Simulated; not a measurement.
# ZrTi3O8: the cell at several levels of theory, part 3 of 3

The system is ZrTi3O8 built on the tetragonal host prototype, a generated structure that needn't be the ground state.

Plane waves.

## 4. PBEsol: cell and atoms

The cell of step 2 is the starting point.

File input.yaml:

```yaml
crystal:
  lattice:
    - [3.7990356129, 0.0, 0.0]
    - [0.0, 6.2243304971, 0.0]
    - [0.0, 0.0, 6.4105490984]
  atoms:
    - { symbol: Ti, position: [0.0, 0.7473528217, 0.0714767922] }
    - { symbol: Zr, position: [0.5, 0.0, 0.4361701451] }
    - { symbol: O, position: [0.5, 0.7275322515, 0.5947163011] }
    - { symbol: O, position: [0.5, 0.7485355903, 0.1656422224] }
    - { symbol: O, position: [0.0, 0.0, 0.320836679] }
    - { symbol: O, position: [0.0, 0.0, 0.9171264345] }
    - { symbol: Ti, position: [0.0, 0.2526471783, 0.0714767922] }
    - { symbol: Ti, position: [0.5, 0.5, 0.4214014151] }
    - { symbol: O, position: [0.5, 0.2724677485, 0.5947163011] }
    - { symbol: O, position: [0.5, 0.2514644097, 0.1656422224] }
    - { symbol: O, position: [0.0, 0.5, 0.3232736212] }
    - { symbol: O, position: [0.0, 0.5, 0.9175210738] }
kpoints:
  mp_grid: { grid: [6, 4, 4] }
hamiltonian:
  xc: pbesol
scf:
  occupations: { method: fermi_dirac, width: 0.02 }
relax:
  f_tol: 0.005
  cell: {}
```

Standard output:

```text
Engine: dft, x86_64-unknown-linux-gnu
Pseudopotentials: kind: paw
Pseudopotential: Ti, paw, valence charge 12, recommended cutoff 420 eV (normal), Ti.paw
Pseudopotential: Zr, paw, valence charge 12, recommended cutoff 420 eV (normal), Zr.paw
Pseudopotential: O, paw, valence charge 6, recommended cutoff 420 eV (normal), O.paw
Functional definition: PBEsol
  exchange = pbesol_x
  correlation = pbesol_c
Crystal: 12 atoms, lattice volume = 151.587 Å³
Basis set: ecut = 420 eV, 2993 PW (Γ), exchange–correlation on 54×90×90 points (8 copies of the dense FFT grid, shifted against one another)
Bands: 60, of which v1, the nominal top of the filled ones, is band 48 counted from 1 (47 counted from 0)
Symmetry: 4 space group operations
Space group: Pmm2 (ITA 25), of the structure as read, at distance tolerance 5.3e-5 Å
k-points: 36 of 96 (time reversal used)
Non-local potential: Ti, projectors of the file, l = 0: 3, l = 1: 2, l = 2: 3, l = 3: 1
Non-local potential: Zr, projectors of the file, l = 0: 3, l = 1: 2, l = 2: 2, l = 3: 2
Non-local potential: O, projectors of the file, l = 0: 2, l = 1: 2, l = 2: 1
PAW form: soft (Blöchl's): semilocal exchange-correlation on the pseudo side does not see the compensation charge
PAW frozen core: Ti, regenerated for the run's functional, and the local potential with it (the file was generated under x = pbe(κ = 0.804, μ = 0.2195149727645171), c = pbe(β = 0.06672455060314922))
PAW frozen core: Zr, regenerated for the run's functional, and the local potential with it (the file was generated under x = pbe(κ = 0.804, μ = 0.2195149727645171), c = pbe(β = 0.06672455060314922))
PAW frozen core: O, regenerated for the run's functional, and the local potential with it (the file was generated under x = pbe(κ = 0.804, μ = 0.2195149727645171), c = pbe(β = 0.06672455060314922))
PAW one-centre angular grid: Ti, 590 points (default); XC on 64 Gauss nodes
PAW one-centre angular grid: Zr, 590 points (default); XC on 64 Gauss nodes
PAW one-centre angular grid: O, 110 points (default); XC on 64 Gauss nodes
Initial density: superposition of atomic densities (neutral atoms: chi_scale 0, normalization atom), corrected by the library's trained network
Initial wavefunctions: pseudopotential atomic-orbital guess
Functional: x = pbesol(κ = 0.804, μ = 0.12345679012345678), c = pbesol(β = 0.046)
SCF iter   1: F=—  HF=-16054.047918 eV  |F-HF|=—  |Δ(HF+E_count)|=         —  Δρ=1.62e-2  dr2=3.32e-1  ethr=1.77e-3  ⟨swp⟩=5.0  Hψ=8154  notcnv=0  defer=1
preconditioner: auto → Resta (q_TF=auto, 2.528 Å⁻¹)  ε∞=5.8  [insulator: Δε(μ)=2.857 eV  Ē_g=11.467 eV  σ=0.020 eV  W_gap=1.00  n_scr=38 (ndim 8)  ℏωp=25.2 eV  f_vac=0.120  D(μ)=0.00/eV (n_scr^D=0)  ε∞_Penn≈5.8]
SCF iter   2: F=—  HF=-16053.991948 eV  |F-HF|=—  |Δ(HF+E_count)|=   5.60e-2  Δρ=7.93e-3  dr2=9.34e-2  ethr=3.45e-4  ⟨swp⟩=2.0  Hψ=3924  notcnv=0  defer=138
SCF iter   3: F=—  HF=-16053.977237 eV  |F-HF|=—  |Δ(HF+E_count)|=   1.47e-2  Δρ=2.32e-3  dr2=6.38e-3  ethr=9.73e-5  ⟨swp⟩=2.2  Hψ=3174  notcnv=0  defer=138
SCF iter   4: F=—  HF=-16053.976929 eV  |F-HF|=—  |Δ(HF+E_count)|=   3.09e-4  Δρ=9.75e-4  dr2=1.12e-3  ethr=6.64e-6  ⟨swp⟩=2.0  Hψ=3351  notcnv=0  defer=138
SCF iter   5: F=—  HF=-16053.977100 eV  |F-HF|=—  |Δ(HF+E_count)|=   1.71e-4  Δρ=3.82e-4  dr2=2.11e-4  ethr=1.17e-6  ⟨swp⟩=2.0  Hψ=2885  notcnv=0  defer=138
SCF iter   6: F=—  HF=-16053.976364 eV  |F-HF|=—  |Δ(HF+E_count)|=   7.36e-4  Δρ=1.96e-4  dr2=6.05e-5  ethr=2.20e-7  ⟨swp⟩=2.0  Hψ=2873  notcnv=0  defer=138
SCF iter   7: F=—  HF=-16053.976762 eV  |F-HF|=—  |Δ(HF+E_count)|=   3.98e-4  Δρ=7.42e-5  dr2=9.10e-6  ethr=6.30e-8  ⟨swp⟩=2.0  Hψ=3038  notcnv=0  defer=138
SCF iter   8: F=—  HF=-16053.976765 eV  |F-HF|=—  |Δ(HF+E_count)|=   3.33e-6  Δρ=4.16e-5  dr2=2.93e-6  ethr=9.48e-9  ⟨swp⟩=2.0  Hψ=3024  notcnv=0  defer=138
SCF iter   9: F=—  HF=-16053.976765 eV  |F-HF|=—  |Δ(HF+E_count)|=   2.89e-7  Δρ=1.26e-5  dr2=2.76e-7  ethr=3.05e-9  ⟨swp⟩=2.0  Hψ=2987  notcnv=0  defer=138
SCF iter  10: F=-16053.976765 eV  HF=-16053.976765 eV  |F-HF|=3.02e-8  |Δ(HF+E_count)|=   1.40e-7  Δρ=5.59e-6  dr2=5.18e-8  ethr=1.04e-10  ⟨swp⟩=4.0  Hψ=6894  notcnv=0
SCF 1 converged in 10 iterations: F = -16053.976765 eV  dr2 = 5.18e-8
relax step   1: F+E_penalty+E_count = -16053.97676533 eV  Δ(F+E_penalty+E_count) = +0.000e0 eV  max|allowed force component| = 3.114e-1 eV/Å  Δτ_max = 0.0000 Å  P = -5.333 GPa  Ω = 151.587 Å³  (10 SCF iters, dr2 threshold 1.00e-7 eV, accepted)
[... from here on, the SCF cycles and remarks between the steps are left out ...]
relax step   2: F+E_penalty+E_count = -16054.10267051 eV  Δ(F+E_penalty+E_count) = -1.259e-1 eV  max|allowed force component| = 1.873e-1 eV/Å  Δτ_max = 0.0767 Å  P = -0.331 GPa  Ω = 143.226 Å³  energy of the carried Pulay correction = +3.655e-2 eV  (8 SCF iters, dr2 threshold 1.20e-6 eV, accepted)
relax step   3: F+E_penalty+E_count = -16054.12466140 eV  Δ(F+E_penalty+E_count) = -2.199e-2 eV  max|allowed force component| = 1.843e-1 eV/Å  Δτ_max = 0.0288 Å  P = +0.619 GPa  Ω = 140.755 Å³  energy of the carried Pulay correction = +4.775e-2 eV  (8 SCF iters, dr2 threshold 1.20e-6 eV, accepted)
relax step   4: F+E_penalty+E_count = -16054.14275254 eV  Δ(F+E_penalty+E_count) = -1.809e-2 eV  max|allowed force component| = 1.670e-1 eV/Å  Δτ_max = 0.0498 Å  P = +0.737 GPa  Ω = 138.259 Å³  energy of the carried Pulay correction = +5.927e-2 eV  (8 SCF iters, dr2 threshold 1.20e-6 eV, accepted)
relax step   5: F+E_penalty+E_count = -16054.15485446 eV  Δ(F+E_penalty+E_count) = -1.210e-2 eV  max|allowed force component| = 7.836e-2 eV/Å  Δτ_max = 0.0468 Å  P = +0.111 GPa  Ω = 136.778 Å³  energy of the carried Pulay correction = +6.619e-2 eV  (7 SCF iters, dr2 threshold 1.20e-6 eV, accepted)
relax step   6: F+E_penalty+E_count = -16054.16377556 eV  Δ(F+E_penalty+E_count) = -8.921e-3 eV  max|allowed force component| = 2.372e-2 eV/Å  Δτ_max = 0.0392 Å  P = +0.104 GPa  Ω = 135.216 Å³  energy of the carried Pulay correction = +7.357e-2 eV  (8 SCF iters, dr2 threshold 3.84e-7 eV, accepted)
relax step   7: F+E_penalty+E_count = -16054.16602216 eV  Δ(F+E_penalty+E_count) = -2.247e-3 eV  max|allowed force component| = 5.964e-2 eV/Å  Δτ_max = 0.0125 Å  P = +0.119 GPa  Ω = 134.770 Å³  energy of the carried Pulay correction = +7.569e-2 eV  (7 SCF iters, dr2 threshold 1.84e-7 eV, accepted)
relax step   8: F+E_penalty+E_count = -16054.16488778 eV  Δ(F+E_penalty+E_count) = +1.134e-3 eV  max|allowed force component| = 2.256e-2 eV/Å  Δτ_max = 0.0051 Å  P = -0.207 GPa  Ω = 135.044 Å³  energy of the carried Pulay correction = +7.439e-2 eV  (6 SCF iters, dr2 threshold 2.59e-7 eV, accepted)
relax step   9: F+E_penalty+E_count = -16054.16637281 eV  Δ(F+E_penalty+E_count) = -1.485e-3 eV  max|allowed force component| = 3.091e-2 eV/Å  Δτ_max = 0.0042 Å  P = +0.085 GPa  Ω = 134.721 Å³  energy of the carried Pulay correction = +7.593e-2 eV  (7 SCF iters, dr2 threshold 1.54e-7 eV, rejected (line search))
relax step  10: F+E_penalty+E_count = -16054.16581221 eV  Δ(F+E_penalty+E_count) = -9.244e-4 eV  max|allowed force component| = 4.220e-3 eV/Å  Δτ_max = 0.0024 Å  P = -0.013 GPa  Ω = 134.882 Å³  energy of the carried Pulay correction = +7.516e-2 eV  (10 SCF iters, accepted)
relax step  11: F+E_penalty+E_count = -16054.13227043 eV  Δ(F+E_penalty+E_count) = +3.354e-2 eV  max|allowed force component| = 4.573e-3 eV/Å  Δτ_max = 0.0000 Å  P = -0.497 GPa  Ω = 134.882 Å³  stress off target by 6.90e-1 GPa  SCF on the basis re-selected at this cell (its energy is not comparable with the rows above)  (9 SCF iters)
relax step  12: F+E_penalty+E_count = -16054.14220176 eV  Δ(F+E_penalty+E_count) = -9.931e-3 eV  max|allowed force component| = 5.007e-2 eV/Å  Δτ_max = 0.0316 Å  P = -0.275 GPa  Ω = 133.593 Å³  energy of the carried Pulay correction = +6.189e-3 eV  (7 SCF iters, dr2 threshold 1.19e-6 eV, accepted)
relax step  13: F+E_penalty+E_count = -16054.15768107 eV  Δ(F+E_penalty+E_count) = -1.548e-2 eV  max|allowed force component| = 8.654e-2 eV/Å  Δτ_max = 0.0598 Å  P = +0.315 GPa  Ω = 131.057 Å³  energy of the carried Pulay correction = +1.799e-2 eV  (8 SCF iters, dr2 threshold 6.15e-7 eV, accepted)
relax step  14: F+E_penalty+E_count = -16054.15729124 eV  Δ(F+E_penalty+E_count) = +3.898e-4 eV  max|allowed force component| = 2.134e-2 eV/Å  Δτ_max = 0.0027 Å  P = +0.079 GPa  Ω = 131.307 Å³  energy of the carried Pulay correction = +1.683e-2 eV  (5 SCF iters, dr2 threshold 8.27e-7 eV, accepted)
relax step  15: F+E_penalty+E_count = -16054.15807574 eV  Δ(F+E_penalty+E_count) = -7.845e-4 eV  max|allowed force component| = 1.984e-2 eV/Å  Δτ_max = 0.0055 Å  P = -0.037 GPa  Ω = 131.160 Å³  energy of the carried Pulay correction = +1.750e-2 eV  (7 SCF iters, dr2 threshold 9.47e-8 eV, accepted)
relax step  16: F+E_penalty+E_count = -16054.15829843 eV  Δ(F+E_penalty+E_count) = -2.227e-4 eV  max|allowed force component| = 5.210e-3 eV/Å  Δτ_max = 0.0011 Å  P = +0.003 GPa  Ω = 131.113 Å³  energy of the carried Pulay correction = +1.771e-2 eV  (6 SCF iters, dr2 threshold 2.46e-8 eV, accepted)
relax step  17: F+E_penalty+E_count = -16054.15821870 eV  Δ(F+E_penalty+E_count) = +7.973e-5 eV  max|allowed force component| = 2.334e-3 eV/Å  Δτ_max = 0.0006 Å  P = +0.007 GPa  Ω = 131.132 Å³  energy of the carried Pulay correction = +1.763e-2 eV  (6 SCF iters, dr2 threshold 1.70e-9 eV, accepted)
relax step  18: F+E_penalty+E_count = -16054.14484028 eV  Δ(F+E_penalty+E_count) = +1.338e-2 eV  max|allowed force component| = 1.920e-3 eV/Å  Δτ_max = 0.0000 Å  P = -0.119 GPa  Ω = 131.132 Å³  stress off target by 2.70e-1 GPa  SCF on the basis re-selected at this cell (its energy is not comparable with the rows above)  (8 SCF iters)
relax step  19: F+E_penalty+E_count = -16054.15298434 eV  Δ(F+E_penalty+E_count) = -8.144e-3 eV  max|allowed force component| = 4.398e-2 eV/Å  Δτ_max = 0.0409 Å  P = +0.115 GPa  Ω = 129.639 Å³  energy of the carried Pulay correction = +7.201e-3 eV  (8 SCF iters, dr2 threshold 1.82e-7 eV, accepted)
relax step  20: F+E_penalty+E_count = -16054.15143193 eV  Δ(F+E_penalty+E_count) = +1.552e-3 eV  max|allowed force component| = 1.072e-2 eV/Å  Δτ_max = 0.0100 Å  P = -0.008 GPa  Ω = 130.020 Å³  energy of the carried Pulay correction = +5.396e-3 eV  (7 SCF iters, dr2 threshold 1.21e-7 eV, accepted)
relax step  21: F+E_penalty+E_count = -16054.15165013 eV  Δ(F+E_penalty+E_count) = -2.182e-4 eV  max|allowed force component| = 5.069e-3 eV/Å  Δτ_max = 0.0020 Å  P = +0.008 GPa  Ω = 129.978 Å³  energy of the carried Pulay correction = +5.593e-3 eV  (6 SCF iters, dr2 threshold 7.18e-9 eV, accepted)
relax step  22: F+E_penalty+E_count = -16054.15166398 eV  Δ(F+E_penalty+E_count) = -1.385e-5 eV  max|allowed force component| = 4.989e-3 eV/Å  Δτ_max = 0.0007 Å  P = -0.003 GPa  Ω = 129.976 Å³  energy of the carried Pulay correction = +5.607e-3 eV  (7 SCF iters, dr2 threshold 1.61e-9 eV, accepted)
relax step  23: F+E_penalty+E_count = -16054.14660638 eV  Δ(F+E_penalty+E_count) = +5.058e-3 eV  max|allowed force component| = 4.917e-3 eV/Å  Δτ_max = 0.0000 Å  P = -0.034 GPa  Ω = 129.976 Å³  stress off target by 8.84e-2 GPa  SCF on the basis re-selected at this cell (its energy is not comparable with the rows above)  (7 SCF iters)
relax step  24: F+E_penalty+E_count = -16054.14836362 eV  Δ(F+E_penalty+E_count) = -1.757e-3 eV  max|allowed force component| = 2.317e-3 eV/Å  Δτ_max = 0.0093 Å  P = +0.023 GPa  Ω = 129.648 Å³  energy of the carried Pulay correction = +1.617e-3 eV  (8 SCF iters, dr2 threshold 1.95e-8 eV, accepted)
relax step  25: F+E_penalty+E_count = -16054.14650845 eV  Δ(F+E_penalty+E_count) = +1.855e-3 eV  max|allowed force component| = 2.288e-3 eV/Å  Δτ_max = 0.0000 Å  P = +0.017 GPa  Ω = 129.648 Å³  stress off target by 4.48e-2 GPa  SCF on the basis re-selected at this cell (its energy is not comparable with the rows above)  (6 SCF iters)
basis re-selected at this cell: Δ(F+E_penalty+E_count) = +1.855e-3 eV, ΔP = -0.006 GPa vs the last step (what re-selecting the basis moved, of the pressure what is left beyond the Pulay correction that the steps carried, after the strain that the cell walked since its last selection, with what the two solves' SCF thresholds leave and, on support functions, any second-order correction that the steps lacked; it is no measure of the basis error at this ecutwfc). This SCF's stress stands 4.48e-2 GPa from its target on what of the cell is left free (relax.cell.stress_tol is 5.00e-2 GPa) and its largest allowed force component is 2.29e-3 eV/Å (relax.f_tol is 5.00e-3 eV/Å): within both
SCF converged after 6 iterations
Free energy (F): -16054.146508 eV
Harris-Foulkes:  -16054.146508 eV  (|F-HF|=1.46e-11)
Internal energy: -16054.146508 eV  (E = F + TS)
E sigma→0 (E₀):  -16054.146508 eV
Fermi energy:    10.285959 eV
--- Per-component energies (eV) ---
  E_band       = -678.854065
  E_kinetic    = 2554.182529
  E_local      = -6044.368016  (includes V_loc(G=0)·N_el)
  E_nonlocal   = 477.022979
  E_hartree    = 2254.850253
  E_xc         = -1038.680727
  E_vxc        = -1309.770606  (∫ρ·V_xc dr)
  E_paw        = -7177.931620  (= ΣΔE_a)
  E_vpaw       = -865.641236  (= ΣTr[D̂ρ^β])
  E_aug_tail   = 0.020100  (compensation charges beyond the density's cutoff)
  E_ewald      = -7080.108183
  E_core_change = 0.866177  (= ΣΔE_core)
  E_smearing   = -0.000000  (= −TS)
  E_closure    = 0.000000  (closes the sum)
  Σ components = -16054.146508   (vs F -16054.146508, Δ=0.00e0)
--- Forces (eV/Å), atoms counted from 1 ---
  atom   1  Ti    -0.00000000    -0.00042592    -0.00228777
  atom   2  Zr     0.00000000     0.00000000     0.00049115
  atom   3  O     -0.00000000     0.00161025     0.00148698
  atom   4  O     -0.00000000    -0.00053000    -0.00120053
  atom   5  O      0.00000000     0.00000000    -0.00004323
  atom   6  O      0.00000000     0.00000000    -0.00028256
  atom   7  Ti     0.00000000     0.00042592    -0.00228777
  atom   8  Ti     0.00000000     0.00000000     0.00226880
  atom   9  O     -0.00000000    -0.00161025     0.00148698
  atom  10  O      0.00000000     0.00053000    -0.00120053
  atom  11  O      0.00000000     0.00000000     0.00183712
  atom  12  O      0.00000000     0.00000000    -0.00026942
  max |Σ_I F_I| component: 7.72e-7 eV/Å
--- Stress (GPa, compression-positive) ---
        0.028291       0.000000       0.000000
        0.000000       0.044782       0.000000
        0.000000       0.000000      -0.020803
  P = ⅓ Tr σ = 0.0174 GPa (0.174 kbar)
--- Band table (eV; the first three rows and the last of 36) ---
  k-point 0: bands = ["-47.1193", "-47.0968", "-46.5504", "-38.1060", "-23.7135", "-23.5486", "-23.4957", "-23.4462", "-23.4254", "-23.3674", "-23.0840", "-22.9966", "-22.9121", "-16.5715", "-16.4214", "-16.2559", "-8.7334", "-7.7324", "-7.6878", "-7.3809", "-7.1909", "-7.0014", "-6.6586", "-6.4026", "4.2713", "4.5581", "4.6221", "4.6566", "4.9545", "5.1168", "5.7065", "5.8740", "5.8911", "6.1430", "6.4868", "6.7114", "6.9792", "6.9943", "7.1463", "7.2012", "7.5572", "7.6101", "7.6375", "8.2624", "8.4565", "8.4802", "8.6777", "8.7245", "11.6879", "12.1307", "12.6584", "12.6780", "12.8884", "13.1174", "13.2388", "13.6634", "13.7577", "14.2584", "14.2676", "14.3335"]
[... 3 lines left out ...]
--- Relaxed structure (21 steps of the walk, 20 accepted, 4 SCFs on fresh bases) ---
  F+E_penalty+E_count = -16054.14650845 eV   max|allowed force component| = 2.288e-3 eV/Å   (the final SCF, on the basis selected at the relaxed cell)
  cell:  # Å, volume = 129.6482 Å³
    - [3.6993775813415017, 0.0, 0.0]
    - [0.0, 6.301634094711645, 0.0]
    - [0.0, 0.0, 5.561405507477704]
  atoms:
    - { symbol: Ti, position: [1.2845432661181407e-34, 0.7494301620872208, 0.04276591708545008] }
    - { symbol: Zr, position: [0.5000000000000001, 9.616615789793308e-21, 0.4779620009122778] }
    - { symbol: O, position: [0.5000000000000001, 0.7222056246221595, 0.6419935971735352] }
    - { symbol: O, position: [0.5000000000000001, 0.7519714032789379, 0.16092951508089093] }
    - { symbol: O, position: [2.7063861208038934e-35, 9.616615789793308e-21, 0.3220907099673362] }
    - { symbol: O, position: [2.7063861208038934e-35, 9.616615789793308e-21, 0.8555707644271536] }
    - { symbol: Ti, position: [1.2211742252407813e-34, 0.250569837912779, 0.04276591708545008] }
    - { symbol: Ti, position: [0.5000000000000001, 0.5, 0.44012395174551955] }
    - { symbol: O, position: [0.5000000000000001, 0.2777943753778406, 0.6419935971735352] }
    - { symbol: O, position: [0.5000000000000001, 0.2480285967210623, 0.16092951508089093] }
    - { symbol: O, position: [2.7063861208038934e-35, 0.5, 0.3296668089556272] }
    - { symbol: O, position: [2.7063861208038934e-35, 0.5, 0.8832077054123334] }
```

It took 65 s on 1 × NVIDIA H100 80GB HBM3 with 2 threads of AMD EPYC 7R13 (Zen 3), shared host; peak host memory 1.3 GiB.

The steps:

```csv
step,energy change (meV/atom),largest force (eV/Å),pressure (GPa),volume (Å³/atom)
1,0.0,0.3114,-5.33,12.632
2,-10.5,0.1873,-0.33,11.936
3,-12.3,0.1843,0.62,11.730
4,-13.8,0.1670,0.74,11.522
5,-14.8,0.0784,0.11,11.398
6,-15.6,0.0237,0.10,11.268
7,-15.8,0.0596,0.12,11.231
8,-15.7,0.0226,-0.21,11.254
9*,-15.8,0.0309,0.09,11.227
10,-15.8,0.0042,-0.01,11.240
11,-13.0,0.0046,-0.50,11.240
12,-13.8,0.0501,-0.27,11.133
13,-15.1,0.0865,0.31,10.921
14,-15.0,0.0213,0.08,10.942
15,-15.1,0.0198,-0.04,10.930
16,-15.1,0.0052,0.00,10.926
17,-15.1,0.0023,0.01,10.928
18,-14.0,0.0019,-0.12,10.928
19,-14.7,0.0440,0.12,10.803
20,-14.6,0.0107,-0.01,10.835
21,-14.6,0.0051,0.01,10.832
22,-14.6,0.0050,0.00,10.831
23,-14.2,0.0049,-0.03,10.831
24,-14.3,0.0023,0.02,10.804
25,-14.1,0.0023,0.02,10.804
```

A star marks a trial step that the optimiser took back.

Steps 11, 18, 23, 25 solve the same cell on a plane-wave basis chosen anew, so the energy can jump there without a move.

The table lists every geometry solved, with passes on a fresh basis, whose energies don't compare exactly with the rows above.

Edges and angles are those of the input's own cell, so that the axes keep their names.

```
                       before   after    change
                a (Å)   3.799   3.699   -2.62 %
                b (Å)   6.224   6.302   +1.24 %
                c (Å)   6.411   5.561  -13.25 %
                α (°)  90.000  90.000   +0.00 %
                β (°)  90.000  90.000   +0.00 %
                γ (°)  90.000  90.000   +0.00 %
     volume (Å³/atom)  12.632  10.804  -14.47 %
shortest distance (Å)   1.800   1.795   -0.29 %
          space group    Pmm2    Pmm2      same
```

## 5. Results

The summary covers parts 1 to 3.

| level | a (Å) | b (Å) | c (Å) | volume (Å³/atom) | space group | SCF geometries |
| --- | --- | --- | --- | --- | --- | --- |
| PBE | 3.799 | 6.224 | 6.411 | 12.632 | Pmm2 | 40 |
| r2SCAN | 3.704 | 6.335 | 5.584 | 10.918 | Pmm2 | 12 |
| PBEsol | 3.699 | 6.302 | 5.561 | 10.804 | Pmm2 | 25 |

From the start to the first minimum the volume moved by +22.9 %. The volume runs from PBEsol (least) to PBE (most), a spread of 16.9 %, or 5.3 % in length if all axes shared it alike.
